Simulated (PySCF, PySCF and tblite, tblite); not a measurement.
**C6H7NO2: conformers and averaged spectra**

Which conformers does C6H7NO2 (`CO[C@@H]1CC=C(C#N)O1`) populate, and what do their averaged NMR parameters look like?

Computed with tblite 0.8.0 (tight binding) and PySCF 2.14.0 (DFT, with response routines of our own); each step states its level. Atoms count from 0 throughout.

### Step 1. The starting structure

16 atoms, charge 0, multiplicity 1; geometry from: MMFF94s geometry.

Bonds of the start (Å): C0–H10 1.09, C0–H11 1.10, C0–H9 1.10, C0–O1 1.41, C2–C3 1.52, C2–H12 1.10, C2–O8 1.44, C3–C4 1.49, C3–H13 1.09, C3–H14 1.10, C4–C5 1.33, C4–H15 1.08, C5–C6 1.43, C5–O8 1.38, C6–N7 1.17, O1–C2 1.43.

### Step 2. GFN2-xTB relaxation, conformer 1

The job: settings as JSON, then the geometry in Å.

```
{"job": {"xc": "GFN2-xTB", "basis": "xTB", "kind": "relax"}, "charge": 0, "multiplicity": 1}
C     -1.928200     1.302300     0.903600
O     -1.368200     0.033900     0.643500
C     -0.584400     0.014500    -0.549400
C     -0.105400    -1.404000    -0.827400
C      1.306400    -1.321900    -0.369900
C      1.605300    -0.037800    -0.190500
C      2.890500     0.445600     0.198600
N      3.948400     0.824200     0.519800
O      0.578700     0.856000    -0.440300
H     -2.542400     1.235300     1.819400
H     -1.161400     2.055800     1.059900
H     -2.593900     1.600400     0.080600
H     -1.221000     0.369200    -1.375600
H     -0.132600    -1.653500    -1.889200
H     -0.673100    -2.153000    -0.256700
H      1.974000    -2.158100    -0.245300
```

Launch:

```
OMP_NUM_THREADS=1 python ens_run.py task.json out
```

The driver reads the study from task.json and runs its stages one after another.

What it wrote:

```text
step      E/eV     max force
  0    -745.71412    2.772
  1    -745.63398    7.774
  2    -745.80742    0.842
  3    -745.82062    0.594
  4    -745.83071    0.291
  5    -745.84159    0.304
  6    -745.84663    0.187
  7    -745.85107    0.136
  8    -745.85375    0.149
  9    -745.85609    0.144
 10    -745.85822    0.118
 11    -745.86073    0.122
 12    -745.86333    0.131
 13    -745.86568    0.145
 14    -745.86759    0.164
 15    -745.86923    0.128
 16    -745.87070    0.109
 17    -745.87190    0.104
 18    -745.87276    0.071
 19    -745.87329    0.054
 20    -745.87362    0.048
 21    -745.87388    0.047
 22    -745.87415    0.045
 23    -745.87447    0.056
 24    -745.87479    0.056
 25    -745.87505    0.039
 26    -745.87505    0.039
 27    -745.87514    0.046
 28    -745.87523    0.119
 29    -745.87535    0.027
 30    -745.87542    0.038
 31    -745.87553    0.048
 32    -745.87565    0.031
 33    -745.87575    0.025
 34    -745.87587    0.036
 35    -745.87598    0.031
 36    -745.87609    0.026
 37    -745.87621    0.031
 38    -745.87637    0.043
 39    -745.87655    0.045
 40    -745.87670    0.029
 41    -745.87682    0.024
 42    -745.87691    0.025
 43    -745.87697    0.020
 44    -745.87701    0.017
 45    -745.87706    0.020
 46    -745.87711    0.019
 47    -745.87716    0.023
 48    -745.87722    0.021
 49    -745.87727    0.021
 50    -745.87733    0.021
 51    -745.87739    0.023
 52    -745.87745    0.020
 53    -745.87750    0.021
 54    -745.87754    0.020
 55    -745.87758    0.015
 56    -745.87761    0.014
 57    -745.87764    0.014
 58    -745.87767    0.016
 59    -745.87770    0.017
 60    -745.87773    0.015
 61    -745.87776    0.019
 62    -745.87779    0.017
 63    -745.87782    0.016
 64    -745.87784    0.013
 65    -745.87786    0.012
 66    -745.87788    0.013
 67    -745.87790    0.012
 68    -745.87792    0.012
 69    -745.87794    0.011
 70    -745.87797    0.014
 71    -745.87800    0.015
 72    -745.87804    0.016
 73    -745.87807    0.014
 74    -745.87810    0.014
 75    -745.87813    0.016
 76    -745.87816    0.017
 77    -745.87818    0.013
 78    -745.87820    0.009
 79    -745.87821    0.005
 80    -745.87821    0.004
```

Gain 0.164 eV; displacement 0.11 Å root mean square.

GFN2-xTB relaxation, conformer 2:

The job: settings as JSON, then the geometry in Å.

```
{"job": {"xc": "GFN2-xTB", "basis": "xTB", "kind": "relax"}, "charge": 0, "multiplicity": 1}
C      1.939700     0.954900     0.122500
O      1.642100     0.139000     1.235400
C      0.310000    -0.344100     1.313900
C     -0.001300    -1.431900     0.272300
C     -1.121600    -0.840200    -0.471500
C     -1.448700     0.331000     0.066400
C     -2.486200     1.180200    -0.401600
N     -3.334800     1.858800    -0.793000
O     -0.673500     0.707800     1.169600
H      2.988500     1.217700     0.160200
H      1.735300     0.433100    -0.818800
H      1.350000     1.882600     0.168600
H      0.173700    -0.755000     2.327800
H     -0.328400    -2.359100     0.772900
H      0.852900    -1.671700    -0.352200
H     -1.605300    -1.294100    -1.319200
```

What it wrote:

```text
step      E/eV     max force
  0    -745.68277    1.455
  1    -745.71349    3.081
  2    -745.73167    1.765
  3    -745.76160    0.651
  4    -745.77152    0.308
  5    -745.78341    0.422
  6    -745.79084    0.147
  7    -745.79233    0.095
  8    -745.79415    0.135
  9    -745.79507    0.124
 10    -745.79580    0.074
 11    -745.79633    0.061
 12    -745.79679    0.067
 13    -745.79716    0.061
 14    -745.79757    0.071
 15    -745.79808    0.062
 16    -745.79868    0.077
 17    -745.79924    0.076
 18    -745.79969    0.049
 19    -745.80006    0.055
 20    -745.80039    0.042
 21    -745.80066    0.042
 22    -745.80088    0.032
 23    -745.80088    0.032
 24    -745.80098    0.032
 25    -745.80104    0.187
 26    -745.80119    0.057
 27    -745.80125    0.030
 28    -745.80130    0.020
 29    -745.80149    0.052
 30    -745.80156    0.042
 31    -745.80169    0.024
 32    -745.80180    0.032
 33    -745.80194    0.043
 34    -745.80210    0.037
 35    -745.80230    0.050
 36    -745.80254    0.048
 37    -745.80282    0.044
 38    -745.80307    0.048
 39    -745.80332    0.041
 40    -745.80358    0.042
 41    -745.80386    0.043
 42    -745.80413    0.049
 43    -745.80437    0.047
 44    -745.80458    0.043
 45    -745.80479    0.037
 46    -745.80499    0.037
 47    -745.80516    0.030
 48    -745.80528    0.024
 49    -745.80538    0.024
 50    -745.80550    0.031
 51    -745.80562    0.033
 52    -745.80575    0.034
 53    -745.80587    0.031
 54    -745.80596    0.022
 55    -745.80603    0.021
 56    -745.80608    0.014
 57    -745.80611    0.016
 58    -745.80614    0.014
 59    -745.80618    0.015
 60    -745.80621    0.016
 61    -745.80623    0.010
 62    -745.80624    0.006
 63    -745.80624    0.007
 64    -745.80625    0.007
 65    -745.80626    0.008
 66    -745.80626    0.010
 67    -745.80627    0.009
 68    -745.80628    0.007
 69    -745.80628    0.006
 70    -745.80629    0.005
 71    -745.80629    0.005
 72    -745.80629    0.003
```

Gain 0.124 eV; displacement 0.11 Å root mean square.

### Step 3. Shieldings, conformer 1: PBE0/pcSseg-1

The job: settings as JSON, then the geometry in Å.

```
{"job": {"xc": "PBE0", "basis": "pcSseg-1", "kind": "nmr", "pop": true}, "charge": 0, "multiplicity": 1}
C     -1.969246     1.298594     0.877804
O     -1.406271     0.037087     0.576528
C     -0.576346     0.029908    -0.537460
C     -0.109784    -1.418884    -0.779840
C      1.342420    -1.336747    -0.434123
C      1.647921    -0.060553    -0.173326
C      2.905401     0.463656     0.194285
N      3.936493     0.864778     0.492077
O      0.596554     0.807051    -0.309391
H     -2.592038     1.147239     1.755900
H     -1.190819     2.034475     1.094747
H     -2.581170     1.657165     0.042408
H     -1.089699     0.488232    -1.400018
H     -0.269814    -1.743810    -1.808928
H     -0.658924    -2.083730    -0.111468
H      2.007723    -2.175517    -0.398155
```

What it wrote:

```text
coarse grid: 14096 points
cycle   1  E = -437.2527381357  dE =  1.595e+00  |g| = 7.854e-01  |ddm| = 3.785e+00
cycle   2  E = -437.0329447901  dE =  2.198e-01  |g| = 1.320e+00  |ddm| = 1.633e+00
cycle   3  E = -437.3577273130  dE = -3.248e-01  |g| = 2.550e-01  |ddm| = 1.162e+00
cycle   4  E = -437.3700911369  dE = -1.236e-02  |g| = 9.297e-02  |ddm| = 2.354e-01
cycle   5  E = -437.3718069897  dE = -1.716e-03  |g| = 1.680e-02  |ddm| = 8.058e-02
cycle   6  E = -437.3718590438  dE = -5.205e-05  |g| = 6.396e-03  |ddm| = 1.748e-02
cycle   7  E = -437.3718674208  dE = -8.377e-06  |g| = 2.481e-03  |ddm| = 7.260e-03
final grid: 138264 points
cycle   8  E = -437.4466638568  dE = -1.678e-05  |g| = 1.574e-02  |ddm| = 3.508e-02
cycle   9  E = -437.4465773144  dE =  8.654e-05  |g| = 2.609e-02  |ddm| = 2.772e-02
cycle  10  E = -437.4467085475  dE = -1.312e-04  |g| = 3.016e-03  |ddm| = 1.982e-02
cycle  11  E = -437.4467107054  dE = -2.158e-06  |g| = 4.902e-04  |ddm| = 2.685e-03
cycle  12  E = -437.4467107442  dE = -3.879e-08  |g| = 2.108e-04  |ddm| = 5.114e-04
cycle  13  E = -437.4467107505  dE = -6.293e-09  |g| = 1.182e-04  |ddm| = 2.242e-04
cycle  14  E = -437.4467107535  dE = -3.049e-09  |g| = 2.107e-05  |ddm| = 9.769e-05
cycle  15  E = -437.4467107536  dE = -8.515e-11  |g| = 5.995e-06  |ddm| = 2.159e-05
converged SCF energy = -437.4467107536

GIAO shielding tensors (ppm)
atom      isotropic    diamagn.    paramagn.     s11        s22        s33       span
  0 C      129.300     244.513    -115.213     96.078    108.855    182.969     86.891
  1 O      248.616     397.838    -149.222    178.185    262.393    305.270    127.085
  2 C       77.599     242.739    -165.141     51.245     78.776    102.776     51.531
  3 C      143.157     248.974    -105.817    121.891    146.096    161.483     39.592
  4 C       60.764     253.560    -192.796    -48.387     85.349    145.330    193.717
  5 C       48.862     250.179    -201.317    -43.411     91.589     98.406    141.817
  6 C       70.131     257.838    -187.707    -43.972    -39.101    293.467    337.439
  7 N      -57.866     340.199    -398.064   -224.381   -184.153    234.938    459.318
  8 O      165.350     400.535    -235.185    123.311    181.350    191.389     68.078
  9 H       27.958      28.214      -0.256     24.045     25.648     34.181     10.137
 10 H       27.751      29.845      -2.094     22.924     26.848     33.480     10.555
 11 H       28.484      28.443       0.041     24.725     26.153     34.574      9.849
 12 H       26.151      30.640      -4.490     23.669     25.049     29.734      6.066
 13 H       28.585      28.612      -0.027     24.636     26.495     34.624      9.988
 14 H       28.815      29.514      -0.699     24.718     27.895     33.832      9.114
 15 H       25.695      30.749      -5.054     24.434     24.584     28.068      3.634
```

It took 26 s on 1 thread of Arm Neoverse V1, shared host; peak memory 0.84 GiB.

In short: HOMO -7.19 eV, LUMO -1.25 eV; dipole 4.61 D.

### Step 4. Shieldings, conformer 2: PBE0/pcSseg-1

The job: settings as JSON, then the geometry in Å.

```
{"job": {"xc": "PBE0", "basis": "pcSseg-1", "kind": "nmr", "pop": false}, "charge": 0, "multiplicity": 1}
C      1.830705     0.956802     0.080339
O      1.580371     0.185157     1.241222
C      0.309279    -0.371780     1.348398
C     -0.000122    -1.472696     0.300004
C     -1.081680    -0.835240    -0.511195
C     -1.415265     0.325308     0.066646
C     -2.393184     1.246241    -0.366476
N     -3.188048     1.978376    -0.746760
O     -0.707178     0.613495     1.202974
H      2.862608     1.287345     0.169390
H      1.714442     0.369692    -0.836636
H      1.172485     1.829227     0.036725
H      0.269781    -0.745648     2.377894
H     -0.344593    -2.392348     0.776345
H      0.890144    -1.711806    -0.284254
H     -1.507343    -1.253182    -1.401181
```

What it wrote:

```text
coarse grid: 14096 points
cycle   1  E = -437.2470171722  dE =  1.591e+00  |g| = 7.916e-01  |ddm| = 3.792e+00
cycle   2  E = -437.0164590880  dE =  2.306e-01  |g| = 1.343e+00  |ddm| = 1.691e+00
cycle   3  E = -437.3532413689  dE = -3.368e-01  |g| = 2.598e-01  |ddm| = 1.210e+00
cycle   4  E = -437.3662223435  dE = -1.298e-02  |g| = 9.330e-02  |ddm| = 2.384e-01
cycle   5  E = -437.3679351659  dE = -1.713e-03  |g| = 1.876e-02  |ddm| = 8.221e-02
cycle   6  E = -437.3679981922  dE = -6.303e-05  |g| = 7.724e-03  |ddm| = 2.020e-02
cycle   7  E = -437.3680110512  dE = -1.286e-05  |g| = 2.789e-03  |ddm| = 8.962e-03
cycle   8  E = -437.3680129347  dE = -1.884e-06  |g| = 6.065e-04  |ddm| = 2.784e-03
final grid: 138264 points
cycle   9  E = -437.4432634633  dE = -3.135e-05  |g| = 1.408e-02  |ddm| = 3.459e-02
cycle  10  E = -437.4432188884  dE =  4.457e-05  |g| = 2.119e-02  |ddm| = 2.193e-02
cycle  11  E = -437.4432985289  dE = -7.964e-05  |g| = 2.239e-03  |ddm| = 1.460e-02
cycle  12  E = -437.4432997401  dE = -1.211e-06  |g| = 5.089e-04  |ddm| = 2.373e-03
cycle  13  E = -437.4432997914  dE = -5.121e-08  |g| = 1.726e-04  |ddm| = 4.895e-04
cycle  14  E = -437.4432997964  dE = -5.078e-09  |g| = 7.396e-05  |ddm| = 1.721e-04
cycle  15  E = -437.4432997974  dE = -9.168e-10  |g| = 3.658e-05  |ddm| = 7.485e-05
cycle  16  E = -437.4432997976  dE = -2.864e-10  |g| = 6.155e-06  |ddm| = 3.236e-05
converged SCF energy = -437.4432997976

GIAO shielding tensors (ppm)
atom      isotropic    diamagn.    paramagn.     s11        s22        s33       span
  0 C      137.955     247.002    -109.047    113.373    116.412    184.078     70.705
  1 O      252.187     393.729    -141.542    154.252    267.594    334.715    180.464
  2 C       80.385     243.577    -163.192     50.287     83.454    107.415     57.128
  3 C      148.007     250.368    -102.360    123.667    153.712    166.643     42.976
  4 C       61.091     252.838    -191.748    -47.661     84.538    146.394    194.055
  5 C       48.095     252.776    -204.680    -43.942     90.652     97.576    141.518
  6 C       70.381     258.179    -187.798    -43.773    -38.526    293.442    337.215
  7 N      -58.893     340.119    -399.012   -224.971   -186.767    235.059    460.029
  8 O      171.881     398.643    -226.762    139.425    153.686    222.531     83.106
  9 H       28.121      28.308      -0.187     23.787     26.036     34.541     10.753
 10 H       28.835      31.046      -2.211     25.061     27.436     34.009      8.948
 11 H       28.174      30.515      -2.341     23.808     27.444     33.269      9.461
 12 H       25.545      28.611      -3.066     22.419     24.295     29.922      7.503
 13 H       28.615      28.994      -0.379     24.661     26.188     34.996     10.335
 14 H       28.847      30.218      -1.371     25.054     27.776     33.711      8.657
 15 H       25.673      31.551      -5.878     24.409     24.631     27.978      3.569
```

It took 25 s on 1 thread of Arm Neoverse V1, shared host; peak memory 0.97 GiB.

Key values: HOMO -7.31 eV, LUMO -1.39 eV; dipole 4.34 D.

(Continued in part 2 of 2.)
